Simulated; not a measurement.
# OsW3: one candidate structure, part 2 of 3

Aim: relax OsW3 from this start, BiF3 (D0_3) type (Fm-3m, No. 225), and see where it ends.

DFT PBE, scalar-relativistic, plane waves, PAW. The steps go on from the part before.

### 4 A loose first relaxation

The input, input.yaml:

```yaml
crystal:
  lattice:
    - [0.0, 3.154206562, 3.154206562]
    - [3.154206562, 0.0, 3.154206562]
    - [3.154206562, 3.154206562, 0.0]
  atoms:
    - { symbol: Os, position: [0.0, 0.0, 0.0] }
    - { symbol: W, position: [0.5, 0.5, 0.5] }
    - { symbol: W, position: [0.25, 0.25, 0.25] }
    - { symbol: W, position: [0.75, 0.75, 0.75] }
basis:
  ecutwfc: 420
kpoints:
  mp_grid: { grid: [6, 6, 6] }
hamiltonian:
  xc: pbe
scf:
  occupations: { method: gaussian, width: 0.1 }
  lower_state_search: "off"
output:
  forces: true
  stress: true
  eigenvalues: true
relax:
  adjacent_minimum: "off"
  f_tol: 0.04
  max_steps: 70
  cell: { stress_tol: 0.4 }
```

Launch:

```sh
dft run input.yaml --threads 1 --pin off --max-ram 2560MiB --backend cpu --events-out ev --progress --plain --runs-dir out
```

The program printed:

```text
Warning: RAYON_NUM_THREADS=1 ignored (pool sized by the plan → 1); use --threads N
Engine: dft, x86_64-unknown-linux-gnu
Pseudopotentials: kind: paw
Pseudopotential: Os, paw, valence charge 16, recommended cutoff 420 eV (normal), Os.paw
Pseudopotential: W, paw, valence charge 14, recommended cutoff 420 eV (normal), W.paw
Functional definition: PBE
  parameter kappa = 0.804
  parameter beta = 0.06672455060314922
  exchange = pbe_x(kappa = kappa, mu = beta*pi^2/3)
  correlation = pbe_c(beta = beta)
Crystal: 4 atoms, lattice volume = 62.763 Å³
Basis set: ecut = 420 eV, 1243 PW (Γ), exchange–correlation on 60×60×60 points (8 copies of the dense FFT grid, shifted against one another)
Bands: 35, of which v1, the nominal top of the filled ones, is band 29 counted from 1 (28 counted from 0)
Symmetry: 48 space group operations
Space group: Fm-3m (ITA 225), of the structure as read, at distance tolerance 4.0e-5 Å
k-points: 16 of 216
Non-local potential: Os, projectors of the file, l = 0: 3, l = 1: 2, l = 2: 2, l = 3: 1
Non-local potential: W, projectors of the file, l = 0: 3, l = 1: 2, l = 2: 2, l = 3: 1
PAW form: soft (Blöchl's): semilocal exchange-correlation on the pseudo side does not see the compensation charge
PAW one-centre angular grid: Os, 590 points (default); XC on 64 Gauss nodes
PAW one-centre angular grid: W, 590 points (default); XC on 64 Gauss nodes
Initial density: superposition of atomic densities (neutral atoms: chi_scale 0, normalization atom), corrected by the library's trained network
Initial wavefunctions: pseudopotential atomic-orbital guess
Functional: x = pbe(κ = 0.804, μ = 0.2195149727645171), c = pbe(β = 0.06672455060314922)
SCF iter   1: F=—  HF=-42538.273751 eV  |F-HF|=—  |Δ(HF+E_count)|=         —  Δρ=8.17e-3  dr2=7.59e-2  ethr=1.77e-3  ⟨swp⟩=4.9  Hψ=1884  notcnv=0
preconditioner: auto → none  [insulator: Δε(μ)=0.104 eV  Ē_g=5.191 eV  σ=0.100 eV  W_gap=0.53  n_scr=14 (ndim 8)  ℏωp=23.9 eV  f_vac=0.000  D(μ)=3.02/eV (n_scr^D=26)  ε∞_Penn≈22.2]
SCF iter   2: F=—  HF=-42538.264598 eV  |F-HF|=—  |Δ(HF+E_count)|=   9.15e-3  Δρ=2.81e-3  dr2=3.77e-3  ethr=1.31e-4  ⟨swp⟩=1.3  Hψ=693  notcnv=0
SCF iter   3: F=—  HF=-42538.264466 eV  |F-HF|=—  |Δ(HF+E_count)|=   1.31e-4  Δρ=7.94e-4  dr2=1.51e-4  ethr=6.50e-6  ⟨swp⟩=2.0  Hψ=702  notcnv=0
SCF iter   4: F=—  HF=-42538.264499 eV  |F-HF|=—  |Δ(HF+E_count)|=   3.25e-5  Δρ=4.80e-5  dr2=1.42e-6  ethr=2.60e-7  ⟨swp⟩=2.1  Hψ=708  notcnv=0
SCF iter   5: F=—  HF=-42538.264509 eV  |F-HF|=—  |Δ(HF+E_count)|=   9.76e-6  Δρ=7.60e-6  dr2=1.95e-8  ethr=2.44e-9  ⟨swp⟩=2.1  Hψ=765  notcnv=0
SCF iter   6: F=-42538.264509 eV  HF=-42538.264509 eV  |F-HF|=3.71e-10  |Δ(HF+E_count)|=   1.54e-9  Δρ=1.52e-6  dr2=8.03e-10  ethr=3.36e-11  ⟨swp⟩=5.2  Hψ=1970  notcnv=0
SCF 1 converged in 6 iterations: F = -42538.264509 eV  dr2 = 8.03e-10
relax step   1: F+E_penalty+E_count = -42538.26450870 eV  Δ(F+E_penalty+E_count) = +0.000e0 eV  max|allowed force component| = 7.517e-18 eV/Å  Δτ_max = 0.0000 Å  P = +0.726 GPa  Ω = 62.763 Å³  (6 SCF iters, dr2 threshold 1.00e-7 eV, accepted)
Crystal: 4 atoms, lattice volume = 63.330 Å³
Initial density: handed on by an earlier stage of this run
Initial wavefunctions: those handed on with the density
iter 1 solved again at ethr=1.10e-6 eV; its pass at ethr=3.10e-3 eV (dr2=6.39e-4 eV) is discarded
SCF iter   1: F=—  HF=-42538.261839 eV  |F-HF|=—  |Δ(HF+E_count)|=         —  Δρ=7.12e-4  dr2=5.84e-4  ethr=1.10e-6  ⟨swp⟩=2.0  Hψ=2548  notcnv=0
preconditioner: auto → none  [insulator: Δε(μ)=0.097 eV  Ē_g=5.138 eV  σ=0.100 eV  W_gap=0.50  n_scr=14 (ndim 8)  ℏωp=23.8 eV  f_vac=0.000  D(μ)=3.21/eV (n_scr^D=26)  ε∞_Penn≈22.4]
SCF iter   2: F=—  HF=-42538.261790 eV  |F-HF|=—  |Δ(HF+E_count)|=   4.87e-5  Δρ=2.48e-4  dr2=4.67e-5  ethr=1.01e-6  ⟨swp⟩=1.7  Hψ=586  notcnv=0
SCF iter   3: F=—  HF=-42538.261781 eV  |F-HF|=—  |Δ(HF+E_count)|=   8.81e-6  Δρ=6.21e-5  dr2=2.71e-6  ethr=8.05e-8  ⟨swp⟩=1.4  Hψ=582  notcnv=0
iter 4 did not close the SCF: its close was put off for the readings that it lacked (scf_convergence_deferred on its scf_iter line)
SCF iter   4: F=-42538.261781 eV  HF=-42538.261781 eV  |F-HF|=1.43e-8  |Δ(HF+E_count)|=   4.77e-8  Δρ=1.13e-5  dr2=4.03e-8  ethr=4.67e-9  ⟨swp⟩=2.0  Hψ=749  notcnv=0
iter 5 did not close the SCF: its close was put off for the readings that it lacked (scf_convergence_deferred on its scf_iter line)
SCF iter   5: F=-42538.261781 eV  HF=-42538.261781 eV  |F-HF|=2.76e-9  |Δ(HF+E_count)|=   3.85e-9  Δρ=2.11e-6  dr2=3.30e-9  ethr=6.94e-11  ⟨swp⟩=2.2  Hψ=860  notcnv=0
SCF iter   6: F=-42538.261781 eV  HF=-42538.261781 eV  |F-HF|=4.37e-11  |Δ(HF+E_count)|=  3.35e-10  Δρ=2.38e-7  dr2=4.69e-11  ethr=5.70e-12  ⟨swp⟩=1.1  Hψ=1324  notcnv=0
SCF 2 converged in 6 iterations: F = -42538.261781 eV  dr2 = 4.69e-11
relax step   2: F+E_penalty+E_count = -42538.26178096 eV  Δ(F+E_penalty+E_count) = +2.728e-3 eV  max|allowed force component| = 2.255e-17 eV/Å  Δτ_max = 0.0000 Å  P = -2.093 GPa  Ω = 63.330 Å³  energy of the carried Pulay correction = -2.666e-4 eV  (6 SCF iters, dr2 threshold 4.00e-7 eV, rejected (line search))
Crystal: 4 atoms, lattice volume = 62.908 Å³
iter 1 solved again at ethr=6.02e-7 eV; its pass at ethr=3.10e-3 eV (dr2=3.49e-4 eV) is discarded
SCF iter   1: F=—  HF=-42538.264798 eV  |F-HF|=—  |Δ(HF+E_count)|=         —  Δρ=5.25e-4  dr2=3.13e-4  ethr=6.02e-7  ⟨swp⟩=2.0  Hψ=2545  notcnv=0
preconditioner: auto → none  [insulator: Δε(μ)=0.101 eV  Ē_g=5.176 eV  σ=0.100 eV  W_gap=0.52  n_scr=14 (ndim 8)  ℏωp=23.9 eV  f_vac=0.000  D(μ)=3.14/eV (n_scr^D=26)  ε∞_Penn≈22.3]
SCF iter   2: F=—  HF=-42538.264773 eV  |F-HF|=—  |Δ(HF+E_count)|=   2.49e-5  Δρ=1.83e-4  dr2=2.49e-5  ethr=5.40e-7  ⟨swp⟩=1.7  Hψ=586  notcnv=0
SCF iter   3: F=—  HF=-42538.264768 eV  |F-HF|=—  |Δ(HF+E_count)|=   5.22e-6  Δρ=4.57e-5  dr2=1.45e-6  ethr=4.30e-8  ⟨swp⟩=1.4  Hψ=574  notcnv=0
SCF iter   4: F=—  HF=-42538.264764 eV  |F-HF|=—  |Δ(HF+E_count)|=   3.36e-6  Δρ=8.17e-6  dr2=2.39e-8  ethr=2.49e-9  ⟨swp⟩=2.0  Hψ=751  notcnv=0
iter 5 did not close the SCF: its close was put off for the readings that it lacked (scf_convergence_deferred on its scf_iter line)
SCF iter   5: F=-42538.264764 eV  HF=-42538.264764 eV  |F-HF|=1.53e-9  |Δ(HF+E_count)|=   1.62e-9  Δρ=1.55e-6  dr2=1.81e-9  ethr=4.12e-11  ⟨swp⟩=2.4  Hψ=857  notcnv=0
SCF iter   6: F=-42538.264764 eV  HF=-42538.264764 eV  |F-HF|=3.64e-11  |Δ(HF+E_count)|=  1.96e-10  Δρ=1.80e-7  dr2=2.90e-11  ethr=3.12e-12  ⟨swp⟩=2.6  Hψ=1802  notcnv=0
SCF 3 converged in 6 iterations: F = -42538.264764 eV  dr2 = 2.90e-11
relax step   3: F+E_penalty+E_count = -42538.26476447 eV  Δ(F+E_penalty+E_count) = -2.558e-4 eV  max|allowed force component| = 9.714e-17 eV/Å  Δτ_max = 0.0000 Å  P = -0.008 GPa  Ω = 62.908 Å³  energy of the carried Pulay correction = -6.843e-5 eV  (6 SCF iters, accepted)
Initial wavefunctions: pseudopotential atomic-orbital guess (no wavefunctions were taken with the density)
iter 1 solved again at ethr=4.02e-8 eV; its pass at ethr=3.10e-3 eV (dr2=2.33e-5 eV) is discarded
SCF iter   1: F=—  HF=-42538.264854 eV  |F-HF|=—  |Δ(HF+E_count)|=         —  Δρ=8.71e-6  dr2=7.00e-9  ethr=4.02e-8  ⟨swp⟩=3.9  Hψ=3315  notcnv=0
preconditioner: auto → none  [insulator: Δε(μ)=0.101 eV  Ē_g=5.177 eV  σ=0.100 eV  W_gap=0.52  n_scr=14 (ndim 8)  ℏωp=23.9 eV  f_vac=0.000  D(μ)=3.15/eV (n_scr^D=26)  ε∞_Penn≈22.3]
SCF iter   2: F=—  HF=-42538.264851 eV  |F-HF|=—  |Δ(HF+E_count)|=   3.03e-6  Δρ=4.31e-6  dr2=1.57e-9  ethr=1.21e-11  ⟨swp⟩=3.0  Hψ=1176  notcnv=0
iter 3 did not close the SCF: its close was put off for the readings that it lacked (scf_convergence_deferred on its scf_iter line)
SCF iter   3: F=-42538.264851 eV  HF=-42538.264851 eV  |F-HF|=7.28e-11  |Δ(HF+E_count)|=  6.18e-10  Δρ=5.25e-7  dr2=1.27e-10  ethr=2.70e-12  ⟨swp⟩=2.0  Hψ=744  notcnv=0
iter 4 did not close the SCF: its close was put off for the readings that it lacked (scf_convergence_deferred on its scf_iter line)
SCF iter   4: F=-42538.264851 eV  HF=-42538.264851 eV  |F-HF|=0.00e0  |Δ(HF+E_count)|=  1.46e-11  Δρ=1.68e-7  dr2=7.70e-12  ethr=1.00e-12  ⟨swp⟩=1.0  Hψ=560  notcnv=0
iter 5 did not close the SCF: its close was put off for the readings that it lacked (scf_convergence_deferred on its scf_iter line)
SCF iter   5: F=-42538.264851 eV  HF=-42538.264851 eV  |F-HF|=0.00e0  |Δ(HF+E_count)|=  7.28e-12  Δρ=2.26e-8  dr2=1.39e-13  ethr=1.00e-12  ⟨swp⟩=1.0  Hψ=560  notcnv=0
iter 6 did not close the SCF: its close was put off for the readings that it lacked (scf_convergence_deferred on its scf_iter line)
SCF iter   6: F=-42538.264851 eV  HF=-42538.264851 eV  |F-HF|=1.46e-11  |Δ(HF+E_count)|=  7.28e-12  Δρ=8.15e-9  dr2=3.51e-14  ethr=1.00e-12  ⟨swp⟩=1.0  Hψ=560  notcnv=0
SCF iter   7: F=-42538.264851 eV  HF=-42538.264851 eV  |F-HF|=7.28e-12  |Δ(HF+E_count)|=  7.28e-12  Δρ=3.34e-9  dr2=5.15e-15  ethr=1.00e-12  ⟨swp⟩=1.0  Hψ=1184  notcnv=0
SCF 4 converged in 7 iterations: F = -42538.264851 eV  dr2 = 5.15e-15
relax step   4: F+E_penalty+E_count = -42538.26485076 eV  Δ(F+E_penalty+E_count) = -8.630e-5 eV  max|allowed force component| = 6.129e-17 eV/Å  Δτ_max = 0.0000 Å  P = -0.009 GPa  Ω = 62.908 Å³  stress off target by 8.98e-3 GPa  SCF on the basis re-selected at this cell (its energy is not comparable with the rows above)  (7 SCF iters)
basis re-selected at this cell: Δ(F+E_penalty+E_count) = -8.630e-5 eV, ΔP = -0.001 GPa vs the last step (what re-selecting the basis moved, of the pressure what is left beyond the Pulay correction that the steps carried, after the strain that the cell walked since its last selection, with what the two solves' SCF thresholds leave and, on support functions, any second-order correction that the steps lacked; it is no measure of the basis error at this ecutwfc). This SCF's stress stands 8.98e-3 GPa from its target on what of the cell is left free (relax.cell.stress_tol is 4.00e-1 GPa) and its largest allowed force component is 6.13e-17 eV/Å (relax.f_tol is 4.00e-2 eV/Å): within both
SCF converged after 7 iterations
Free energy (F): -42538.264851 eV
Harris-Foulkes:  -42538.264851 eV  (|F-HF|=7.28e-12)
Internal energy: -42538.249098 eV  (E = F + TS)
E sigma→0 (E₀):  -42538.256974 eV
Entropy (-TS):   -0.015753 eV (-3.938 meV/atom)
Fermi energy:    23.087669 eV
--- Per-component energies (eV) ---
  E_band       = -348.948969
  E_kinetic    = 1909.724696
  E_local      = -2701.982753  (includes V_loc(G=0)·N_el)
  E_nonlocal   = -0.450733
  E_hartree    = 1013.620360
  E_xc         = -1066.812059
  E_vxc        = -999.488096  (∫ρ·V_xc dr)
  E_paw        = -34698.965000  (= ΣΔE_a)
  E_vpaw       = -583.992555  (= ΣTr[D̂ρ^β])
  E_aug_tail   = -0.000246  (compensation charges beyond the density's cutoff)
  E_ewald      = -6993.383363
  E_smearing   = -0.015753  (= −TS)
  E_closure    = 0.000000  (closes the sum)
  Σ components = -42538.264851   (vs F -42538.264851, Δ=0.00e0)
--- Forces (eV/Å), atoms counted from 1 ---
  atom   1  Os    -0.00000000     0.00000000    -0.00000000
  atom   2  W      0.00000000     0.00000000    -0.00000000
  atom   3  W      0.00000000     0.00000000     0.00000000
  atom   4  W     -0.00000000    -0.00000000    -0.00000000
  max |Σ_I F_I| component: 2.23e-29 eV/Å
--- Stress (GPa, compression-positive) ---
       -0.008981       0.000000      -0.000000
        0.000000      -0.008981       0.000000
       -0.000000       0.000000      -0.008981
  P = ⅓ Tr σ = -0.0090 GPa (-0.090 kbar)
--- Band table (eV; the first three rows and the last of 16) ---
  k-point 0: bands = ["-63.6602", "-51.3261", "-51.2791", "-50.9344", "-23.0903", "-23.0903", "-23.0903", "-15.6928", "-15.6928", "-15.6928", "-15.6557", "-15.6557", "-15.6557", "-15.0073", "-15.0073", "-15.0073", "13.0088", "16.7282", "16.7282", "19.1657", "19.1657", "19.1657", "19.6579", "19.6579", "19.6579", "21.2410", "21.2410", "21.2410", "23.6917", "23.6917", "25.6700", "25.6700", "26.0900", "26.0900", "27.2546"]
  k-point 1: bands = ["-63.6601", "-51.3209", "-51.2810", "-50.9379", "-23.0909", "-23.0909", "-23.0900", "-15.7767", "-15.7511", "-15.7511", "-15.6028", "-15.6028", "-15.5365", "-15.0455", "-15.0001", "-15.0001", "13.4948", "17.0455", "17.0455", "18.4137", "18.9878", "18.9878", "19.6010", "19.8160", "19.8160", "21.0290", "21.0290", "21.7011", "23.6419", "23.6419", "24.8738", "25.5026", "25.5026", "25.8134", "25.8134"]
  k-point 2: bands = ["-63.6601", "-51.3087", "-51.2863", "-50.9453", "-23.0922", "-23.0922", "-23.0893", "-15.8069", "-15.8069", "-15.7772", "-15.5585", "-15.5585", "-15.5156", "-15.0712", "-14.9852", "-14.9852", "14.7897", "17.8955", "17.8955", "18.0645", "18.3680", "18.9271", "18.9271", "19.7416", "19.7416", "20.3865", "20.3865", "21.4590", "23.4071", "23.7399", "23.7399", "24.9844", "24.9844", "25.3876", "25.3876"]
  k-point 15: bands = ["-63.6600", "-51.2955", "-51.2908", "-50.9547", "-23.0963", "-23.0937", "-23.0875", "-15.9709", "-15.8573", "-15.6720", "-15.6370", "-15.4392", "-15.4265", "-15.1142", "-14.9857", "-14.9480", "16.5722", "16.6346", "17.2004", "17.2819", "19.0859", "19.2019", "19.4315", "20.0581", "20.5399", "20.6310", "21.3338", "21.6796", "22.5785", "22.6792", "23.7193", "23.8347", "25.2821", "25.3941", "25.6478"]
--- Relaxed structure (3 steps of the walk, 2 accepted, 1 SCFs on fresh bases) ---
  F+E_penalty+E_count = -42538.26485076 eV   max|allowed force component| = 6.129e-17 eV/Å   (the final SCF, on the basis selected at the relaxed cell)
  cell:  # Å, volume = 62.9076 Å³
    - [1.2738430082238976e-35, 3.1566355321823134, 3.1566355321823134]
    - [3.1566355321823134, 3.821529024671693e-35, 3.1566355321823134]
    - [3.1566355321823134, 3.1566355321823134, 1.2738430082238976e-35]
  atoms:
    - { symbol: Os, position: [1.3822753614564293e-36, -1.2928333294740771e-36, -4.7613130306577655e-37] }
    - { symbol: W, position: [0.5, 0.5, 0.5] }
    - { symbol: W, position: [0.25, 0.25, 0.25] }
    - { symbol: W, position: [0.75, 0.75, 0.75] }
```

It took 7.5 s on 1 thread of Intel Xeon Platinum 8488C (Sapphire Rapids), shared host; peak memory 0.39 GiB.

The steps of the relaxation:

```csv
step,energy from step 1 (eV/cell),largest force component (eV/Å),pressure (GPa),volume (Å³)
1,0.0000,0.0000,0.73,62.76
2,0.0027,0.0000,-2.09,63.33
3,-0.0003,0.0000,-0.01,62.91
4,-0.0003,0.0000,-0.01,62.91
```

Step 1 is the start. Step 4 repeats the geometry before it on a plane-wave basis chosen anew for that cell, so its energy need not be comparable with the rows above. Step 2 was tried and not accepted.

Lengths and angles in the start's conventional setting:

|  | before | after | change |
| --- | --- | --- | --- |
| a (Å) | 6.308 | 6.313 | +0.1 % |
| b (Å) | 6.308 | 6.313 | +0.1 % |
| c (Å) | 6.308 | 6.313 | +0.1 % |
| volume (Å³/atom) | 15.69 | 15.73 | +0.2 % |
| shortest distance (Å) | 2.732 | 2.734 | +0.1 % |
| space group (0.01 Å) | Fm-3m | Fm-3m | same |

The run keeps the 48 symmetry operations of the start, so it could not have lowered the symmetry.

(Continued in part 3 of 3.)
